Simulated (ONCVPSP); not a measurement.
# An ONCV potential for zinc, from input to tests

Do these settings give a usable potential? It is generated, then checked for transferability, scattering, ghosts and hardness.

Program: ONCVPSP 4.0.1. Reference atom: PBE, scalar-relativistic, spherical and spin-unpolarised. All values are calculated.

## Step 1: The design

The settings as typed:

```json
{
 "element": "zinc (Zn, Z = 30)",
 "type": "optimised norm-conserving Vanderbilt (ONCV)",
 "frozen core": "[Ne]",
 "valence charge": "20",
 "reference configuration": "3s2 3p6 3d10 4s2",
 "partial waves": "3s+4s: rc 0.95 bohr, ncon 4, nbas 7, qcut 13.4 1/bohr, 3 projectors, debl 3.2 Ha; 3p: rc 0.65 bohr, ncon 4, nbas 7, qcut 12 1/bohr, 1 projector; 3d: rc 1.00 bohr, ncon 3, nbas 8, qcut 18.4 1/bohr, 2 projectors, debl 3.8 Ha",
 "local potential": "polynomial inside 0.55 bohr (lpopt 5, dvloc0 0 Ha)",
 "core correction": "not asked for"
}
```

The outer shells as boxes (Hund's rule for the drawing; the calculation is spin-unpolarised):

```
[Ne] core
3s [↑↓]
3p [↑↓][↑↓][↑↓]
3d [↑↓][↑↓][↑↓][↑↓][↑↓]
4s [↑↓]
```

An earlier all-electron run gives the scale for the radii.

All-electron outer shells of the reference configuration (PBE, scalar-relativistic, ld1.x):

```csv
shell,level (eV),outermost node (bohr),outermost maximum (bohr)
2p,-1004.03,–,0.15
3s,-129.23,0.28,0.59
3p,-83.40,0.25,0.59
3d,-10.14,–,0.57
4s,-5.98,0.85,2.09
4p,-1.12,0.92,3.08
```

## Step 2: Generation

Zn.dat reads:

```
# ATOM AND REFERENCE CONFIGURATION
# atsym  z   nc   nv     iexc    psfile
  Zn 30.00    3    4        4      upf
#
#   n    l    f
    1    0    2.00
    2    0    2.00
    2    1    6.00
    3    0    2.00
    3    1    6.00
    3    2   10.00
    4    0    2.00
#
# PSEUDOPOTENTIAL AND OPTIMIZATION
# lmax
    2
#
#   l,   rc,      ep,       ncon, nbas, qcut
    0    0.95    0.00    4    7   13.40
    1    0.65    0.00    4    7   12.00
    2    1.00    0.00    3    8   18.40
#
# LOCAL POTENTIAL
# lloc, lpopt,  rc(5),   dvloc0
    4    5    0.55    0.00
#
# VANDERBILT-KLEINMAN-BYLANDER PROJECTORs
# l, nproj, debl
    0    3    3.20
    1    1    3.60
    2    2    3.80
#
# MODEL CORE CHARGE
# icmod, fcfact, rcfact
    0    0.00    0.00
#
# LOG DERIVATIVE ANALYSIS
# epsh1, epsh2, depsh
   -6.00    5.00    0.04
#
# OUTPUT GRID
# rlmax, drl
    6.00    0.01
#
# TEST CONFIGURATIONS
# ncnf
    4
# nvcnf
#   n    l    f
    4
    3    0    2.00
    3    1    6.00
    3    2   10.00
    4    0    1.00
#
    4
    3    0    2.00
    3    1    6.00
    3    2   10.00
    4    0    0.00
#
    4
    3    0    2.00
    3    1    6.00
    3    2    9.00
    4    0    0.00
#
    5
    3    0    2.00
    3    1    6.00
    3    2   10.00
    4    0    0.00
    4    1    1.00
#
```

On the command line:

```sh
$ oncvpsp.x < Zn.dat > Zn.out
```

The output, Zn.out (without the consistency checks and plot data):

```text
ONCVPSP  (Optimized Norm-Conservinng Vanderbilt PSeudopotential)
scalar-relativistic version 4.0.1

#   n    l    f        energy (Ha)
    1    0    2.00    -3.5006446E+02
    2    0    2.00    -4.2567923E+01
    2    1    6.00    -3.6897366E+01
    3    0    2.00    -4.7492011E+00
    3    1    6.00    -3.0649849E+00
    3    2   10.00    -3.7265387E-01
    4    0    2.00    -2.1971926E-01

Reference configufation results
  iterations    29
  all-electron total energy (Ha)   -1.79601874D+03

Begin loop to  construct optimized pseudo wave functions
and semi-local pseudopoentials for all angular momenta

   Wellstate for l =  0  n =  5
     eigenvalue =   2.9803
     asymptotic potential =   3.4803
     half-point radius =  2.1701

Calculating optimized projector #   1

 for l=   0

    Fraction of norm inside rc  0.859528
    Optimizing pswf for qcut=  13.42 a_B^-1,  ecut=  90.00 Ha
    Residual kinetic energy error=  2.30D-06 Ha

    Energy error per electron        Cutoff
         Ha          eV             Ha
         0.01000     0.27211       52.21
         0.00100     0.02721       65.59
         0.00010     0.00272       75.81
         0.00001     0.00027       84.14

Calculating optimized projector #   2

 for l=   0

    Fraction of norm inside rc  0.025755
    Optimizing pswf for qcut=  13.42 a_B^-1,  ecut=  90.00 Ha
    Residual kinetic energy error=  7.20D-07 Ha

    Energy error per electron        Cutoff
         Ha          eV             Ha
         0.01000     0.27211       34.82
         0.00100     0.02721       54.32
         0.00010     0.00272       68.72
         0.00001     0.00027       79.81

Calculating optimized projector #   3

 for l=   0

    Fraction of norm inside rc  0.039830
    Optimizing pswf for qcut=  13.42 a_B^-1,  ecut=  90.00 Ha
    Residual kinetic energy error=  3.48D-06 Ha

    Energy error per electron        Cutoff
         Ha          eV             Ha
         0.01000     0.27211       44.29
         0.00100     0.02721       61.80
         0.00010     0.00272       75.20
         0.00001     0.00027       85.55

Calculating optimized projector #   1

 for l=   1

    Fraction of norm inside rc  0.464748
    Optimizing pswf for qcut=  11.99 a_B^-1,  ecut=  71.89 Ha
    Residual kinetic energy error=  3.82D-03 Ha

    Energy error per electron        Cutoff
         Ha          eV             Ha
         0.01000     0.27211       38.77
         0.00100     0.02721      161.10
         0.00010     0.00272      321.86
         0.00001     0.00027      372.11

   Wellstate for l =  2  n =  5
     eigenvalue =   3.4273
     asymptotic potential =   3.9273
     half-point radius =  2.6044

Calculating optimized projector #   1

 for l=   2

    Fraction of norm inside rc  0.674502
    Optimizing pswf for qcut=  18.38 a_B^-1,  ecut= 168.95 Ha
    Residual kinetic energy error=  5.45D-07 Ha

    Energy error per electron        Cutoff
         Ha          eV             Ha
         0.01000     0.27211       93.93
         0.00100     0.02721      113.25
         0.00010     0.00272      129.26
         0.00001     0.00027      142.56

Calculating optimized projector #   2

 for l=   2

    Fraction of norm inside rc  0.059443
    Optimizing pswf for qcut=  18.38 a_B^-1,  ecut= 168.95 Ha
    Residual kinetic energy error=  2.37D-08 Ha

    Energy error per electron        Cutoff
         Ha          eV             Ha
         0.01000     0.27211       86.53
         0.00100     0.02721      108.98
         0.00010     0.00272      127.29
         0.00001     0.00027      141.86

Construct Vanderbilt / Kleinmman-Bylander projectors

B matrix Hermiticity error, ll=   0
   1   2    5.7825E-04
   1   3   -1.2757E-03
   2   3    1.3505E-04

  Orthonormal projector coefficients  4.9456E+01  1.0071E+01  1.2324E+00

B matrix Hermiticity error, ll=   2
   1   2   -4.9180E-04

  Orthonormal projector coefficients -8.2722E+00 -3.6188E+00

Pseudoatom total energy -225.309441

Diagnostic tests using Vanderbilt-Kleinman-Bylander pseudopotentials
  1 or more projectors used as specified by nproj input data

   l    rcore       rmatch      e in        delta e   norm test  slope test

   0   0.9522510   0.9811634  -4.7492011  -0.0000101   1.0002584   1.0002694
   0   0.9522510   0.9811634  -0.2197193   0.0000125   1.0001094   1.0000935
   0   0.9522510   0.9811634   2.9802808   0.0002215   1.0006452   1.0006452

   1   0.6532489   0.6730829  -3.0649849  -0.0001348   1.0000003   1.0001354

   2   1.0049241   1.0354358  -0.3726539  -0.0000144   1.0001465   1.0001502
   2   1.0049241   1.0354358   3.4273461   0.0000440   1.0004445   1.0004445

 Testing for bound ghosts
   n   l    E NL Schr. Eq   E Basis Diag.   E Cutoff

   1   0       -4.749211       -4.749160    290.20
   2   0       -0.219707        0.243553    290.20

   2   1       -3.065120       -3.042074    359.48

   3   2       -0.372668       -0.359078    340.99

 Testing for highly-localized positive-energy ghosts
       l    <radius>/rc     E Basis Diag.   E Cutoff

       0        0.754280       38.655273    290.20  WARNING - GHOST(+)

Test configuration 0

   n   l     f        eae           eps        diff
   1   0  2.0000 -350.06445616
   2   0  2.0000  -42.56792348
   2   1  6.0000  -36.89736575
   3   0  2.0000   -4.74920109   -4.74921116   -1.01D-05
   3   1  6.0000   -3.06498485   -3.06511963   -1.35D-04
   3   2 10.0000   -0.37265387   -0.37266825   -1.44D-05
   4   0  2.0000   -0.21971926   -0.21970681    1.25D-05

    Total energies and differences
      AE_ref= -1.79601874D+03  AE_tst= -1.79601874D+03  dif=  0.00D+00
      PS_ref= -2.25309441D+02  PS_tst= -2.25309441D+02  dif= -8.81D-13
      PSP excitation error=  8.81D-13

Test configuration 1

   n   l     f        eae           eps        diff
   1   0  2.0000 -350.42135238
   2   0  2.0000  -42.91734076
   2   1  6.0000  -37.24740084
   3   0  2.0000   -5.10449800   -5.10426805    2.30D-04
   3   1  6.0000   -3.42081080   -3.42072032    9.05D-05
   3   2 10.0000   -0.72618666   -0.72628430   -9.76D-05
   4   0  1.0000   -0.51441851   -0.51436029    5.82D-05

    Total energies and differences
      AE_ref= -1.79601874D+03  AE_tst= -1.79565534D+03  dif=  3.63D-01
      PS_ref= -2.25309441D+02  PS_tst= -2.24946034D+02  dif=  3.63D-01
      PSP excitation error= -6.08D-06

Test configuration 2

   n   l     f        eae           eps        diff
   1   0  2.0000 -350.83756540
   2   0  2.0000  -43.32207430
   2   1  6.0000  -37.65307431
   3   0  2.0000   -5.51656336   -5.51601499    5.48D-04
   3   1  6.0000   -3.83325218   -3.83284728    4.05D-04
   3   2 10.0000   -1.13393886   -1.13416828   -2.29D-04

    Total energies and differences
      AE_ref= -1.79601874D+03  AE_tst= -1.79497759D+03  dif=  1.04D+00
      PS_ref= -2.25309441D+02  PS_tst= -2.24268312D+02  dif=  1.04D+00
      PSP excitation error=  2.43D-05

Test configuration 3

   n   l     f        eae           eps        diff
   1   0  2.0000 -351.62881192
   2   0  2.0000  -44.13272502
   2   1  6.0000  -38.46184034
   3   0  2.0000   -6.28704514   -6.28761594   -5.71D-04
   3   1  6.0000   -4.59603184   -4.59647700   -4.45D-04
   3   2  9.0000   -1.86385530   -1.86372408    1.31D-04

    Total energies and differences
      AE_ref= -1.79601874D+03  AE_tst= -1.79348800D+03  dif=  2.53D+00
      PS_ref= -2.25309441D+02  PS_tst= -2.22778470D+02  dif=  2.53D+00
      PSP excitation error= -2.30D-04

Test configuration 4

   n   l     f        eae           eps        diff
   1   0  2.0000 -350.48922911
   2   0  2.0000  -42.98114399
   2   1  6.0000  -37.31139262
   3   0  2.0000   -5.17234437   -5.17124469    1.10D-03
   3   1  6.0000   -3.48873551   -3.48778951    9.46D-04
   3   2 10.0000   -0.79188473   -0.79132498    5.60D-04
   4   1  1.0000   -0.31912637   -0.31958503   -4.59D-04

    Total energies and differences
      AE_ref= -1.79601874D+03  AE_tst= -1.79542293D+03  dif=  5.96D-01
      PS_ref= -2.25309441D+02  PS_tst= -2.24714456D+02  dif=  5.95D-01
      PSP excitation error=  8.30D-04
```

It took 2.9 s on 1 thread, shared host.

All-electron and pseudo partial waves u(r) = r·R(r), from the program's wave files:

| r (bohr) | 3s AE | 3s PS |
| --- | --- | --- |
| 0.050 | 0.2122 | 0.0851 |
| 0.100 | -0.4471 | 0.1791 |
| 0.150 | -0.7205 | 0.2887 |
| 0.200 | -0.5855 | 0.4167 |
| 0.250 | -0.2263 | 0.5615 |
| 0.300 | 0.1971 | 0.7166 |
| 0.350 | 0.5889 | 0.8723 |
| 0.400 | 0.9035 | 1.0170 |
| 0.450 | 1.1299 | 1.1400 |
| 0.500 | 1.2707 | 1.2322 |
| 0.550 | 1.3401 | 1.2885 |
| 0.600 | 1.3532 | 1.3080 |
| 0.650 | 1.3242 | 1.2925 |
| 0.700 | 1.2664 | 1.2479 |
| 0.750 | 1.1899 | 1.1811 |
| 0.800 | 1.1027 | 1.0995 |
| 0.850 | 1.0107 | 1.0098 |
| 0.900 | 0.9183 | 0.9180 |
| 0.950 | 0.8282 | 0.8280 |
| 1.000 | 0.7425 | 0.7423 |
| 1.050 | 0.6624 | 0.6622 |
| 1.100 | 0.5883 | 0.5882 |
| 1.150 | 0.5207 | 0.5206 |
| 1.200 | 0.4594 | 0.4593 |
| 1.250 | 0.4043 | 0.4042 |
| 1.300 | 0.3549 | 0.3548 |

## Step 3: The configuration tests of the same run

The tests as a table, with energies relative to 3s2 3p6 3d10 4s2.

```tsv
valence configuration	charge	ΔE all-electron (eV)	error AE − PS (meV)
3s2 3p6 3d10 4s1	+1	9.889	-0.2
3s2 3p6 3d10 4s0	+2	28.331	+0.7
3s2 3p6 3d9 4s0	+3	68.865	-6.3
3s2 3p6 3d10 4s0 4p1	+1	16.213	+23
```

## Step 4: Logarithmic derivatives

Taken from the files of the generation run. The phase is arctan(r·R′/R) of the radial function R, unwrapped, with energies in Ha. A pole is an energy at which the radial function vanishes at the test radius. The pseudo phase is shifted by a multiple of π to meet the all-electron one at the reference energy. Levels narrower than the energy grid can be missing from the poles. The last column is the largest difference on the grid between −0.5 and +0.5 Ha.

```tsv
channel	radius (bohr)	reference (Ha)	poles AE	poles PS	window around the reference with phases within 0.05 rad (Ha)	largest difference near zero (rad)
s	0.96	-0.22	-2.45	-2.45	the whole range	0.000
p	0.66	-3.06	none	none	the whole range	0.004
d	1.02	-0.37	1.51	1.51	the whole range	0.000
```

Phases (rad) along the scan:

| E (Ha) | p AE | p PS | d AE | d PS |
| --- | --- | --- | --- | --- |
| -5.96 | -0.379 | -0.387 | 1.152 | 1.152 |
| -5.40 | -0.517 | -0.522 | 1.116 | 1.116 |
| -4.84 | -0.643 | -0.645 | 1.070 | 1.070 |
| -4.28 | -0.754 | -0.756 | 1.010 | 1.010 |
| -3.72 | -0.852 | -0.852 | 0.925 | 0.925 |
| -3.16 | -0.937 | -0.937 | 0.800 | 0.800 |
| -2.60 | -1.010 | -1.010 | 0.601 | 0.601 |
| -2.04 | -1.073 | -1.074 | 0.266 | 0.266 |
| -1.48 | -1.128 | -1.129 | -0.240 | -0.240 |
| -0.92 | -1.177 | -1.178 | -0.753 | -0.753 |
| -0.36 | -1.219 | -1.221 | -1.098 | -1.098 |
| 0.20 | -1.257 | -1.260 | -1.308 | -1.308 |
| 0.76 | -1.290 | -1.294 | -1.444 | -1.444 |
| 1.32 | -1.320 | -1.325 | -1.542 | -1.542 |
| 1.88 | -1.347 | -1.353 | -1.621 | -1.621 |
| 2.44 | -1.372 | -1.379 | -1.689 | -1.689 |
| 3.00 | -1.394 | -1.403 | -1.754 | -1.754 |
| 3.56 | -1.415 | -1.425 | -1.821 | -1.821 |
| 4.12 | -1.434 | -1.445 | -1.896 | -1.896 |
| 4.68 | -1.452 | -1.464 | -1.986 | -1.986 |

## Step 5: Plane-wave cutoff and ghosts

From the same output: the cutoffs (Ha) at which the residual kinetic energy of the hardest occupied pseudo-wave falls to 1 and 0.1 mHa per electron are 161 Ha and 322 Ha.

The program's own ghost test: no bound ghost flagged; GHOST(+) flagged for s at 1051.9 eV.

Cutoff (Ha) at which the first wave of each channel reaches a given error (Ha per electron):

| error | s | p | d |
| --- | --- | --- | --- |
| 1.0e-02 | 52.2 | 38.8 | 93.9 |
| 3.2e-03 | 59.2 | 76.2 | 104.1 |
| 1.0e-03 | 65.6 | 161.1 | 113.2 |
| 3.2e-04 | 71.1 | 285.8 | 121.6 |
| 1.0e-04 | 75.8 | 321.9 | 129.3 |
| 3.2e-05 | 80.4 | 348.0 | 136.3 |
| 1.0e-05 | 84.1 | 372.1 | 142.6 |

## Step 6: Summary of results

| quantity | value |
| --- | --- |
| cutoffs for 1 and 0.1 mHa per electron, occupied waves | 161 Ha and 322 Ha |
| bound ghosts | none found |
| GHOST(+) flags | s at 1052 eV |
| largest test error (AE − PS) | +23 meV, for 3s2 3p6 3d10 4s0 4p1 |
| largest phase difference near zero energy, channels read | 0.004 rad |

What this shows: By total energies transferability is good: the largest error is 23 meV on 16.2 eV, for 3s2 3p6 3d10 4s0 4p1. By its cutoff, 161 Ha for the looser tolerance, it is very hard. At the looser tolerance the 3p wave is the slowest; 3d needs 113 Ha. It is free of bound ghosts as far as tested. Near zero energy the phases of the channels with partial waves agree within 0.004 rad. The program also flags highly localised states, GHOST(+) (s).
